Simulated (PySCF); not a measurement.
# B3H3O3: spin-spin couplings at several levels of theory, part 2 of 3

PySCF 2.14.0. Atoms count from 0.

### Step 6. Indirect couplings: PBE0/pcJ-1

What the job is given:

```
{"job": {"kind": "j", "xc": "PBE0", "basis": "pcJ-1"}, "charge": 0, "multiplicity": 1}
B      1.310439    -0.672992    -0.240668
O      0.175529    -1.417564    -0.051446
B     -1.016382    -0.810689     0.249972
O     -1.065257     0.554106     0.368152
B      0.062638     1.310839     0.184255
O      1.247033     0.690738    -0.118396
H      2.350884    -1.209822    -0.512621
H     -2.008942    -1.469810     0.408032
H      0.012992     2.507006     0.287040
```

Method: PBE0/pcJ-1 indirect spin-spin coupling, non-relativistic, gas phase.

The log of the run:

```text
coarse grid: 8376 points
cycle   1  E = -301.7502799885  dE =  9.705e-01  |g| = 9.479e-01  |ddm| = 2.632e+00
cycle   2  E = -301.5784545061  dE =  1.718e-01  |g| = 1.382e+00  |ddm| = 1.249e+00
cycle   3  E = -301.9022488214  dE = -3.238e-01  |g| = 3.637e-02  |ddm| = 8.202e-01
cycle   4  E = -301.9024835335  dE = -2.347e-04  |g| = 1.022e-02  |ddm| = 3.196e-02
cycle   5  E = -301.9025006521  dE = -1.712e-05  |g| = 1.302e-03  |ddm| = 9.123e-03
cycle   6  E = -301.9025010716  dE = -4.195e-07  |g| = 4.297e-04  |ddm| = 1.529e-03
final grid: 83368 points
cycle   7  E = -301.9624212236  dE = -1.639e-04  |g| = 8.624e-03  |ddm| = 1.672e-02
cycle   8  E = -301.9624120726  dE =  9.151e-06  |g| = 1.112e-02  |ddm| = 8.197e-03
cycle   9  E = -301.9624314709  dE = -1.940e-05  |g| = 7.144e-04  |ddm| = 5.529e-03
cycle  10  E = -301.9624315624  dE = -9.149e-08  |g| = 1.684e-04  |ddm| = 6.936e-04
cycle  11  E = -301.9624315683  dE = -5.885e-09  |g| = 6.043e-05  |ddm| = 1.703e-04
cycle  12  E = -301.9624315689  dE = -5.589e-10  |g| = 1.955e-05  |ddm| = 4.129e-05
converged SCF energy = -301.9624315689

Indirect spin-spin couplings (Hz)
  i      j    bonds     total        FC       PSO       DSO        SD
  0 B    1 O    1      1.008    -3.930     5.231    -0.147    -0.146
  0 B    2 B    2     -1.939    -1.943     0.146    -0.110    -0.031
  0 B    3 O    3     -3.853    -3.709     0.003     0.023    -0.170
  0 B    4 B    2     -1.939    -1.943     0.145    -0.110    -0.031
  0 B    5 O    1      1.038    -3.898     5.229    -0.147    -0.145
  0 B    6 H    1    189.758   189.304    -1.331     1.189     0.596
  0 B    7 H    3      3.077     3.091     0.629    -0.644     0.000
  0 B    8 H    3      3.078     3.093     0.629    -0.644     0.000
  1 O    2 B    1      1.091    -3.845     5.228    -0.147    -0.145
  1 O    3 O    2     -2.526    -0.697    -1.885    -0.011     0.067
  1 O    4 B    3     -3.860    -3.716     0.004     0.023    -0.170
  1 O    5 O    2     -2.531    -0.698    -1.888    -0.011     0.066
  1 O    6 H    2    -22.420   -22.927     0.461     0.092    -0.045
  1 O    7 H    2    -22.413   -22.922     0.463     0.091    -0.045
  1 O    8 H    4      0.363     0.225    -0.148     0.227     0.060
  2 B    3 O    1      1.086    -3.854     5.233    -0.147    -0.145
  2 B    4 B    2     -1.945    -1.949     0.145    -0.110    -0.031
  2 B    5 O    3     -3.863    -3.719     0.004     0.023    -0.170
  2 B    6 H    3      3.078     3.092     0.629    -0.644     0.000
  2 B    7 H    1    189.786   189.332    -1.331     1.188     0.597
  2 B    8 H    3      3.077     3.092     0.629    -0.644     0.000
  3 O    4 B    1      1.072    -3.867     5.231    -0.147    -0.145
  3 O    5 O    2     -2.525    -0.696    -1.885    -0.011     0.066
  3 O    6 H    4      0.362     0.224    -0.148     0.227     0.060
  3 O    7 H    2    -22.410   -22.918     0.461     0.092    -0.045
  3 O    8 H    2    -22.411   -22.921     0.463     0.091    -0.045
  4 B    5 O    1      1.036    -3.901     5.229    -0.147    -0.145
  4 B    6 H    3      3.076     3.091     0.629    -0.644     0.001
  4 B    7 H    3      3.073     3.088     0.629    -0.644     0.000
  4 B    8 H    1    189.625   189.170    -1.332     1.189     0.597
  5 O    6 H    2    -22.415   -22.924     0.462     0.091    -0.045
  5 O    7 H    4      0.363     0.225    -0.148     0.227     0.060
  5 O    8 H    2    -22.419   -22.927     0.462     0.092    -0.045
  6 H    7 H    4      0.569     0.655     1.418    -1.513     0.009
  6 H    8 H    4      0.569     0.655     1.419    -1.513     0.009
  7 H    8 H    4      0.572     0.658     1.420    -1.514     0.009
```

Wall time 31 s (1 thread of Arm Neoverse V2, shared host); peak memory 0.82 GiB.

This run: J(B0,H6) 189.7 Hz, J(O1,H6) -22.4 Hz, J(B0,O3) -3.9 Hz (means over like pairs).

### Step 7. Indirect couplings: B97-2/pcJ-1

The job, as its differences from that of step 6:

```diff
@@ -1,2 +1,2 @@
-{"job": {"kind": "j", "xc": "PBE0", "basis": "pcJ-1"}, "charge": 0, "multiplicity": 1}
+{"job": {"kind": "j", "xc": "B97-2", "basis": "pcJ-1"}, "charge": 0, "multiplicity": 1}
 B      1.310439    -0.672992    -0.240668
```

With the program's defaults for keys left out, this is: B97-2/pcJ-1 indirect spin-spin coupling, non-relativistic, gas phase.

The log of the run:

```text
coarse grid: 8376 points
cycle   1  E = -301.9720774565  dE =  9.550e-01  |g| = 9.988e-01  |ddm| = 2.647e+00
cycle   2  E = -301.7584580453  dE =  2.136e-01  |g| = 1.486e+00  |ddm| = 1.367e+00
cycle   3  E = -302.1410659328  dE = -3.826e-01  |g| = 4.101e-02  |ddm| = 9.184e-01
cycle   4  E = -302.1413787899  dE = -3.129e-04  |g| = 1.116e-02  |ddm| = 3.867e-02
cycle   5  E = -302.1413997119  dE = -2.092e-05  |g| = 1.626e-03  |ddm| = 1.010e-02
cycle   6  E = -302.1414003333  dE = -6.214e-07  |g| = 4.295e-04  |ddm| = 1.812e-03
final grid: 83368 points
cycle   7  E = -302.2020283857  dE = -1.993e-04  |g| = 7.222e-03  |ddm| = 2.091e-02
cycle   8  E = -302.2020223366  dE =  6.049e-06  |g| = 8.906e-03  |ddm| = 6.644e-03
cycle   9  E = -302.2020347508  dE = -1.241e-05  |g| = 8.765e-04  |ddm| = 4.697e-03
cycle  10  E = -302.2020348844  dE = -1.336e-07  |g| = 1.377e-04  |ddm| = 6.739e-04
cycle  11  E = -302.2020348881  dE = -3.678e-09  |g| = 6.155e-05  |ddm| = 1.394e-04
cycle  12  E = -302.2020348887  dE = -5.978e-10  |g| = 1.747e-05  |ddm| = 4.098e-05
converged SCF energy = -302.2020348887

Indirect spin-spin couplings (Hz)
  i      j    bonds     total        FC       PSO       DSO        SD
  0 B    1 O    1     -1.284    -6.032     5.049    -0.147    -0.154
  0 B    2 B    2     -1.813    -1.812     0.137    -0.111    -0.027
  0 B    3 O    3     -3.827    -3.723     0.017     0.023    -0.144
  0 B    4 B    2     -1.813    -1.812     0.137    -0.110    -0.027
  0 B    5 O    1     -1.262    -6.009     5.048    -0.147    -0.154
  0 B    6 H    1    190.484   190.032    -1.316     1.185     0.583
  0 B    7 H    3      3.137     3.144     0.630    -0.644     0.007
  0 B    8 H    3      3.137     3.145     0.630    -0.644     0.007
  1 O    2 B    1     -1.215    -5.961     5.047    -0.147    -0.153
  1 O    3 O    2     -2.700    -0.948    -1.830    -0.011     0.089
  1 O    4 B    3     -3.834    -3.730     0.017     0.023    -0.144
  1 O    5 O    2     -2.704    -0.948    -1.833    -0.011     0.088
  1 O    6 H    2    -21.587   -22.092     0.446     0.092    -0.033
  1 O    7 H    2    -21.586   -22.093     0.448     0.091    -0.033
  1 O    8 H    4      0.344     0.211    -0.149     0.227     0.056
  2 B    3 O    1     -1.213    -5.964     5.051    -0.147    -0.154
  2 B    4 B    2     -1.821    -1.819     0.136    -0.110    -0.028
  2 B    5 O    3     -3.836    -3.732     0.017     0.023    -0.144
  2 B    6 H    3      3.138     3.145     0.630    -0.644     0.007
  2 B    7 H    1    190.506   190.054    -1.316     1.184     0.583
  2 B    8 H    3      3.138     3.145     0.630    -0.645     0.007
  3 O    4 B    1     -1.216    -5.965     5.049    -0.147    -0.154
  3 O    5 O    2     -2.699    -0.947    -1.829    -0.011     0.088
  3 O    6 H    4      0.344     0.210    -0.149     0.227     0.056
  3 O    7 H    2    -21.579   -22.085     0.447     0.092    -0.033
  3 O    8 H    2    -21.586   -22.093     0.448     0.091    -0.033
  4 B    5 O    1     -1.261    -6.008     5.048    -0.147    -0.154
  4 B    6 H    3      3.136     3.143     0.630    -0.644     0.007
  4 B    7 H    3      3.134     3.141     0.630    -0.644     0.007
  4 B    8 H    1    190.370   189.918    -1.317     1.185     0.584
  5 O    6 H    2    -21.585   -22.091     0.447     0.091    -0.033
  5 O    7 H    4      0.344     0.211    -0.149     0.227     0.056
  5 O    8 H    2    -21.589   -22.095     0.447     0.092    -0.033
  6 H    7 H    4      0.520     0.604     1.420    -1.513     0.010
  6 H    8 H    4      0.521     0.604     1.420    -1.514     0.010
  7 H    8 H    4      0.523     0.607     1.421    -1.515     0.010
```

Wall time 31 s (1 thread of Arm Neoverse V2, shared host); peak memory 0.83 GiB.

Key values: J(B0,H6) 190.5 Hz, J(O1,H6) -21.6 Hz, J(B0,O3) -3.8 Hz (means over like pairs).

### Step 8. Indirect couplings: CAM-B3LYP/pcJ-1

The job, as its differences from that of step 7:

```diff
@@ -1,2 +1,2 @@
-{"job": {"kind": "j", "xc": "B97-2", "basis": "pcJ-1"}, "charge": 0, "multiplicity": 1}
+{"job": {"kind": "j", "xc": "CAM-B3LYP", "basis": "pcJ-1"}, "charge": 0, "multiplicity": 1}
 B      1.310439    -0.672992    -0.240668
```

With the program's defaults for keys left out, this is: CAM-B3LYP/pcJ-1 indirect spin-spin coupling, non-relativistic, gas phase.

The log of the run:

```text
coarse grid: 8376 points
cycle   1  E = -301.9452577501  dE =  1.113e+00  |g| = 1.040e+00  |ddm| = 2.558e+00
cycle   2  E = -301.8715630121  dE =  7.369e-02  |g| = 1.287e+00  |ddm| = 1.101e+00
cycle   3  E = -302.1325702582  dE = -2.610e-01  |g| = 3.740e-02  |ddm| = 6.551e-01
cycle   4  E = -302.1329320347  dE = -3.618e-04  |g| = 1.382e-02  |ddm| = 4.520e-02
cycle   5  E = -302.1329721643  dE = -4.013e-05  |g| = 1.214e-03  |ddm| = 1.455e-02
cycle   6  E = -302.1329728486  dE = -6.843e-07  |g| = 2.948e-04  |ddm| = 2.484e-03
final grid: 83368 points
cycle   7  E = -302.2015800299  dE = -1.740e-04  |g| = 3.692e-03  |ddm| = 1.038e-02
cycle   8  E = -302.2015801421  dE = -1.121e-07  |g| = 2.938e-03  |ddm| = 2.863e-03
cycle   9  E = -302.2015813479  dE = -1.206e-06  |g| = 8.204e-04  |ddm| = 1.608e-03
cycle  10  E = -302.2015814467  dE = -9.873e-08  |g| = 3.222e-05  |ddm| = 4.232e-04
cycle  11  E = -302.2015814470  dE = -3.078e-10  |g| = 1.274e-05  |ddm| = 3.927e-05
converged SCF energy = -302.2015814470

Indirect spin-spin couplings (Hz)
  i      j    bonds     total        FC       PSO       DSO        SD
  0 B    1 O    1     -0.556    -5.621     5.350    -0.146    -0.138
  0 B    2 B    2     -1.707    -1.711     0.144    -0.111    -0.029
  0 B    3 O    3     -3.748    -3.615     0.001     0.023    -0.157
  0 B    4 B    2     -1.706    -1.711     0.144    -0.111    -0.029
  0 B    5 O    1     -0.525    -5.588     5.348    -0.146    -0.138
  0 B    6 H    1    196.432   196.069    -1.325     1.176     0.512
  0 B    7 H    3      3.157     3.173     0.627    -0.645     0.001
  0 B    8 H    3      3.158     3.175     0.627    -0.645     0.001
  1 O    2 B    1     -0.473    -5.536     5.347    -0.146    -0.138
  1 O    3 O    2     -2.675    -0.797    -1.944    -0.011     0.077
  1 O    4 B    3     -3.755    -3.622     0.002     0.023    -0.157
  1 O    5 O    2     -2.680    -0.798    -1.947    -0.011     0.076
  1 O    6 H    2    -24.075   -24.554     0.437     0.092    -0.051
  1 O    7 H    2    -24.066   -24.546     0.439     0.092    -0.050
  1 O    8 H    4      0.343     0.198    -0.140     0.227     0.058
  2 B    3 O    1     -0.478    -5.546     5.352    -0.146    -0.138
  2 B    4 B    2     -1.714    -1.718     0.143    -0.110    -0.029
  2 B    5 O    3     -3.758    -3.625     0.002     0.023    -0.157
  2 B    6 H    3      3.159     3.175     0.627    -0.644     0.001
  2 B    7 H    1    196.459   196.095    -1.324     1.175     0.512
  2 B    8 H    3      3.158     3.174     0.628    -0.645     0.001
  3 O    4 B    1     -0.491    -5.556     5.350    -0.146    -0.138
  3 O    5 O    2     -2.674    -0.796    -1.944    -0.011     0.077
  3 O    6 H    4      0.342     0.198    -0.140     0.227     0.058
  3 O    7 H    2    -24.061   -24.541     0.438     0.092    -0.051
  3 O    8 H    2    -24.068   -24.549     0.439     0.092    -0.051
  4 B    5 O    1     -0.529    -5.592     5.348    -0.146    -0.138
  4 B    6 H    3      3.157     3.172     0.627    -0.644     0.001
  4 B    7 H    3      3.154     3.171     0.627    -0.644     0.001
  4 B    8 H    1    196.285   195.921    -1.325     1.177     0.513
  5 O    6 H    2    -24.068   -24.548     0.438     0.092    -0.051
  5 O    7 H    4      0.343     0.198    -0.140     0.227     0.058
  5 O    8 H    2    -24.072   -24.552     0.438     0.092    -0.051
  6 H    7 H    4      0.572     0.660     1.418    -1.514     0.008
  6 H    8 H    4      0.572     0.660     1.419    -1.515     0.008
  7 H    8 H    4      0.575     0.663     1.420    -1.515     0.008
```

Run time: 41 s. Hardware: 1 thread of Arm Neoverse V2, shared host; peak memory 0.83 GiB.

This run: J(B0,H6) 196.4 Hz, J(O1,H6) -24.1 Hz, J(B0,O3) -3.8 Hz (means over like pairs).

### Step 9. J couplings: BHandHLYP/pcJ-1

The job, as its differences from that of step 8:

```diff
@@ -1,2 +1,2 @@
-{"job": {"kind": "j", "xc": "CAM-B3LYP", "basis": "pcJ-1"}, "charge": 0, "multiplicity": 1}
+{"job": {"kind": "j", "xc": "BHandHLYP", "basis": "pcJ-1"}, "charge": 0, "multiplicity": 1}
 B      1.310439    -0.672992    -0.240668
```

With the program's defaults for keys left out, this is: BHandHLYP/pcJ-1 indirect spin-spin coupling, non-relativistic, gas phase.

The log of the run:

```text
coarse grid: 8376 points
cycle   1  E = -301.9791208293  dE =  1.094e+00  |g| = 9.279e-01  |ddm| = 2.575e+00
cycle   2  E = -301.9668833130  dE =  1.224e-02  |g| = 1.011e+00  |ddm| = 9.246e-01
cycle   3  E = -302.1306504082  dE = -1.638e-01  |g| = 3.649e-02  |ddm| = 5.282e-01
cycle   4  E = -302.1309920582  dE = -3.416e-04  |g| = 1.206e-02  |ddm| = 4.296e-02
cycle   5  E = -302.1310217890  dE = -2.973e-05  |g| = 8.458e-04  |ddm| = 1.266e-02
cycle   6  E = -302.1310221264  dE = -3.374e-07  |g| = 1.877e-04  |ddm| = 1.737e-03
final grid: 83368 points
cycle   7  E = -302.1755948273  dE = -7.925e-05  |g| = 2.442e-03  |ddm| = 8.756e-03
cycle   8  E = -302.1755950350  dE = -2.076e-07  |g| = 1.982e-03  |ddm| = 2.136e-03
cycle   9  E = -302.1755956172  dE = -5.822e-07  |g| = 3.806e-04  |ddm| = 1.052e-03
cycle  10  E = -302.1755956401  dE = -2.294e-08  |g| = 3.266e-05  |ddm| = 2.301e-04
cycle  11  E = -302.1755956403  dE = -1.546e-10  |g| = 2.465e-05  |ddm| = 3.210e-05
converged SCF energy = -302.1755956403

Indirect spin-spin couplings (Hz)
  i      j    bonds     total        FC       PSO       DSO        SD
  0 B    1 O    1     -5.670   -10.539     5.136    -0.146    -0.122
  0 B    2 B    2     -2.600    -2.574     0.121    -0.111    -0.036
  0 B    3 O    3     -3.362    -3.290     0.026     0.023    -0.121
  0 B    4 B    2     -2.599    -2.573     0.121    -0.111    -0.036
  0 B    5 O    1     -5.635   -10.501     5.134    -0.146    -0.122
  0 B    6 H    1    206.338   205.993    -1.292     1.163     0.474
  0 B    7 H    3      3.356     3.375     0.626    -0.646     0.002
  0 B    8 H    3      3.358     3.376     0.626    -0.646     0.002
  1 O    2 B    1     -5.587   -10.453     5.133    -0.146    -0.121
  1 O    3 O    2     -2.280    -0.367    -1.977    -0.011     0.075
  1 O    4 B    3     -3.369    -3.297     0.027     0.023    -0.121
  1 O    5 O    2     -2.282    -0.366    -1.980    -0.011     0.075
  1 O    6 H    2    -24.153   -24.621     0.418     0.092    -0.043
  1 O    7 H    2    -24.145   -24.614     0.420     0.092    -0.043
  1 O    8 H    4      0.356     0.214    -0.140     0.227     0.054
  2 B    3 O    1     -5.595   -10.466     5.138    -0.146    -0.122
  2 B    4 B    2     -2.608    -2.581     0.120    -0.111    -0.036
  2 B    5 O    3     -3.371    -3.300     0.027     0.023    -0.121
  2 B    6 H    3      3.358     3.377     0.625    -0.645     0.002
  2 B    7 H    1    206.367   206.022    -1.292     1.162     0.474
  2 B    8 H    3      3.357     3.376     0.626    -0.646     0.002
  3 O    4 B    1     -5.607   -10.476     5.136    -0.146    -0.122
  3 O    5 O    2     -2.279    -0.366    -1.977    -0.011     0.075
  3 O    6 H    4      0.355     0.214    -0.140     0.227     0.054
  3 O    7 H    2    -24.140   -24.608     0.419     0.092    -0.043
  3 O    8 H    2    -24.146   -24.615     0.420     0.092    -0.043
  4 B    5 O    1     -5.644   -10.511     5.135    -0.146    -0.122
  4 B    6 H    3      3.356     3.375     0.626    -0.645     0.002
  4 B    7 H    3      3.353     3.372     0.625    -0.645     0.002
  4 B    8 H    1    206.176   205.831    -1.293     1.163     0.475
  5 O    6 H    2    -24.147   -24.616     0.420     0.092    -0.043
  5 O    7 H    4      0.356     0.214    -0.140     0.227     0.054
  5 O    8 H    2    -24.151   -24.619     0.419     0.092    -0.043
  6 H    7 H    4      0.617     0.707     1.419    -1.517     0.007
  6 H    8 H    4      0.618     0.708     1.420    -1.517     0.007
  7 H    8 H    4      0.620     0.710     1.420    -1.518     0.007
```

Run time: 34 s. Hardware: 1 thread of Arm Neoverse V2, shared host; peak memory 0.83 GiB.

This run: J(B0,H6) 206.3 Hz, J(O1,H6) -24.1 Hz, J(B0,O1) -5.6 Hz (means over like pairs).

[end of part 2 of 3]
